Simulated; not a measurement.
CH4BBrO, SMILES COBBr: vertical energies of changing the electron count, run with the program's Python interface.

Input file `ch4bbro.xyz`:
```text
8

C     0.40870    0.94290    0.15190
O     0.85280   -0.33060    0.07670
B    -0.31800   -1.25320    0.00370
Br   -0.92440   -1.84530   -1.75610
H    -0.22090    1.24440   -0.79050
H    -0.24820    1.17090    1.05800
H     1.24910    1.68680    0.19240
H    -0.70710   -1.67300    1.00810
```

`ip.py`:
```python
"""Vertical ionisation energy of CH4BBrO."""

import dft as az

BASIS_SET = "cc-pVDZ"
FUNCTIONAL = "PBE"


def energy(molecule, charge=0, unpaired=0):
    calc = molecule.calculation().basis(gaussian=BASIS_SET).functional(FUNCTIONAL)
    if charge:
        calc = calc.charge(charge)
    if unpaired:
        calc = calc.spin("collinear", total=unpaired)
    report = calc.run(threads=1).report
    if report["published_state_doubts"]:
        print("  doubts:", report["published_state_doubts"])
    return report["free_energy_ev"]


def main() -> None:
    geometry = az.Crystal.molecule_from_extxyz("ch4bbro.xyz")

    # total-energy differences at one geometry
    parent = energy(geometry, 0, 0)
    cation = energy(geometry, 1, 1)
    print(f"E(N)   = {parent:.5f} eV")
    print(f"E(N-1) = {cation:.5f} eV  (1 unpaired)")
    print(f"vertical ionisation energy {cation - parent:.3f} eV")


if __name__ == "__main__":
    main()
```

What does it cost to change the electron count at this fixed geometry?

At this unrelaxed geometry removing an electron costs 9.71 eV.

The output:

```console
$ python ip.py
E(N)   = -73856.61350 eV
E(N-1) = -73846.90138 eV  (1 unpaired)
vertical ionisation energy 9.712 eV
```

Caveats:
- Total energies depend on the basis set; only differences at equal settings carry meaning.
- The geometry is a force-field or estimated start, not a minimum of this method, and the basis set is short of its limit. All parts are taken at fixed geometry, without zero-point energy. At an unrelaxed start these energies can be a whole eV from those at the minimum, and a small affinity can change sign.
- It ran for 13 s on 1 thread of Intel(R) Xeon(R) Processor @ 2.30GHz, with other jobs on the host, peak memory 0.3 GiB.
